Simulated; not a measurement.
# C12H28N2NiO2: the cost of one run

Method: DFT unrestricted PBE+D3(BJ), Gaussian basis def2-SVP, and further levels as typed in the inputs.

**1. The starting structure**

Bond lengths (14 of 46 bonds, heavy atoms first): Ni1–N3 1.960 Å, C2–N3 1.483 Å, N3–C4 1.486 Å, Ni1–O5 1.850 Å, O5–C6 1.411 Å, N3–C7 1.508 Å, C6–C7 1.561 Å, C7–C8 1.562 Å, C7–C9 1.553 Å, Ni1–N25 1.960 Å, C24–N25 1.483 Å, N25–C26 1.486 Å, Ni1–O27 1.850 Å, O27–C28 1.411 Å. Angles (14 of 92 angles, heavy atoms first): Ni1–N3–C2 107.5°, Ni1–N3–C4 106.5°, Ni1–N3–C7 105.2°, C2–N3–C4 108.5°, C2–N3–C7 115.1°, C4–N3–C7 113.6°, N3–Ni1–O5 91.1°, N3–Ni1–N25 128.5°, N3–Ni1–O27 111.0°, O5–Ni1–N25 111.0°, O5–Ni1–O27 128.5°, N25–Ni1–O27 91.1°, Ni1–O5–C6 109.8°, O5–C6–C7 111.3°.

Coordinates:

```xyz
45

Ni    0.0000    0.0000    0.0000
C     1.6720    2.2245    0.2129
N     1.4404    0.9483    0.9315
C     0.9293    1.2596    2.2916
O     0.9129   -1.6024    0.1468
C     2.0132   -1.4487    1.0159
C     2.6071   -0.0075    0.9301
C     3.4584    0.0662   -0.3773
C     3.5893    0.2187    2.1111
H     2.5353    2.7675    0.6554
H     1.8707    2.0736   -0.8695
H     0.7800    2.8873    0.2779
H     0.7514    0.3392    2.8901
H    -0.0313    1.8210    2.2435
H     1.6428    1.9063    2.8476
H     2.7814   -2.2116    0.7641
H     1.6797   -1.6758    2.0531
H     4.2354   -0.7287   -0.3876
H     2.8306   -0.0745   -1.2822
H     3.9919    1.0373   -0.4562
H     4.4698   -0.4539    2.0221
H     3.9540    1.2677    2.1164
H     3.1192   -0.0036    3.0917
C    -0.1389   -0.8440   -2.6566
N    -0.6568    0.2704   -1.8268
C    -0.0504    1.5382   -2.3093
O    -1.6525    0.4521    0.6982
C    -2.4727    0.9838   -0.3187
C    -2.1586    0.3300   -1.7011
C    -2.8310   -1.0796   -1.7108
C    -2.8383    1.1523   -2.8290
H    -0.5475   -0.7814   -3.6886
H    -0.3949   -1.8408   -2.2385
H     0.9717   -0.8090   -2.7246
H    -0.4144    2.4186   -1.7352
H     1.0595    1.5144   -2.2214
H    -0.2761    1.7043   -3.3854
H    -3.5379    0.8325   -0.0395
H    -2.3168    2.0851   -0.3598
H    -3.9199   -0.9989   -1.5021
H    -2.3953   -1.7457   -0.9366
H    -2.7300   -1.5672   -2.7038
H    -3.9450    1.1005   -2.7386
H    -2.5533    0.7530   -3.8254
H    -2.5671    2.2275   -2.7814
```

**2. Relaxing the atoms: C12H28N2NiO2**

input.yaml reads:

```yaml
relax:
  f_tol: 0.01
  max_steps: 200
crystal:
  periodic: [false, false, false]
  atoms:
    - { symbol: Ni, position_ang: [0.0, 0.0, 0.0] }
    - { symbol: C, position_ang: [1.67202, 2.22448, 0.21291] }
    - { symbol: "N", position_ang: [1.44036, 0.94826, 0.93154] }
    - { symbol: C, position_ang: [0.92931, 1.25957, 2.29159] }
    - { symbol: O, position_ang: [0.91288, -1.60237, 0.14679] }
    - { symbol: C, position_ang: [2.01319, -1.44868, 1.01586] }
    - { symbol: C, position_ang: [2.60709, -0.00752, 0.93011] }
    - { symbol: C, position_ang: [3.45836, 0.06621, -0.37726] }
    - { symbol: C, position_ang: [3.58929, 0.21873, 2.11107] }
    - { symbol: H, position_ang: [2.53531, 2.76745, 0.65539] }
    - { symbol: H, position_ang: [1.87069, 2.07355, -0.86949] }
    - { symbol: H, position_ang: [0.77998, 2.88734, 0.27792] }
    - { symbol: H, position_ang: [0.75138, 0.33915, 2.89012] }
    - { symbol: H, position_ang: [-0.03131, 1.82104, 2.24355] }
    - { symbol: H, position_ang: [1.64282, 1.90633, 2.84763] }
    - { symbol: H, position_ang: [2.78141, -2.21156, 0.76413] }
    - { symbol: H, position_ang: [1.67965, -1.67578, 2.0531] }
    - { symbol: H, position_ang: [4.23537, -0.72868, -0.38755] }
    - { symbol: H, position_ang: [2.83063, -0.07448, -1.28223] }
    - { symbol: H, position_ang: [3.99186, 1.03734, -0.45618] }
    - { symbol: H, position_ang: [4.46983, -0.45386, 2.0221] }
    - { symbol: H, position_ang: [3.95399, 1.26774, 2.11636] }
    - { symbol: H, position_ang: [3.11919, -0.00363, 3.09166] }
    - { symbol: C, position_ang: [-0.13892, -0.84402, -2.65662] }
    - { symbol: "N", position_ang: [-0.6568, 0.27043, -1.82677] }
    - { symbol: C, position_ang: [-0.05044, 1.53823, -2.30929] }
    - { symbol: O, position_ang: [-1.65247, 0.45208, 0.69819] }
    - { symbol: C, position_ang: [-2.47267, 0.98383, -0.31871] }
    - { symbol: C, position_ang: [-2.1586, 0.33, -1.70106] }
    - { symbol: C, position_ang: [-2.831, -1.07964, -1.71078] }
    - { symbol: C, position_ang: [-2.83834, 1.15232, -2.82903] }
    - { symbol: H, position_ang: [-0.54752, -0.78136, -3.68861] }
    - { symbol: H, position_ang: [-0.39489, -1.84075, -2.23848] }
    - { symbol: H, position_ang: [0.97171, -0.809, -2.72463] }
    - { symbol: H, position_ang: [-0.41444, 2.4186, -1.73523] }
    - { symbol: H, position_ang: [1.05954, 1.51436, -2.22144] }
    - { symbol: H, position_ang: [-0.27611, 1.70428, -3.38543] }
    - { symbol: H, position_ang: [-3.53786, 0.83253, -0.03948] }
    - { symbol: H, position_ang: [-2.31683, 2.08507, -0.35977] }
    - { symbol: H, position_ang: [-3.91988, -0.99889, -1.50211] }
    - { symbol: H, position_ang: [-2.39534, -1.74566, -0.93656] }
    - { symbol: H, position_ang: [-2.72996, -1.56715, -2.70379] }
    - { symbol: H, position_ang: [-3.94503, 1.1005, -2.73858] }
    - { symbol: H, position_ang: [-2.5533, 0.75303, -3.82542] }
    - { symbol: H, position_ang: [-2.56705, 2.22755, -2.78136] }
magnetization:
  spin_polarized: true
  initial_magnetization: 2
basis:
  gaussian: { orbitals: def2-SVP }
hamiltonian:
  xc: pbe
  dispersion: d3bj
```

Started as:

```sh
> dft run input.yaml --threads 8 --pin off --max-ram 20480MiB --backend cpu --events-out ev --progress --plain --runs-dir out
```

What time and memory should one allow on 8 threads of Arm Neoverse V2, shared host?

About 9.9 min, with a peak of 1.7 GiB.
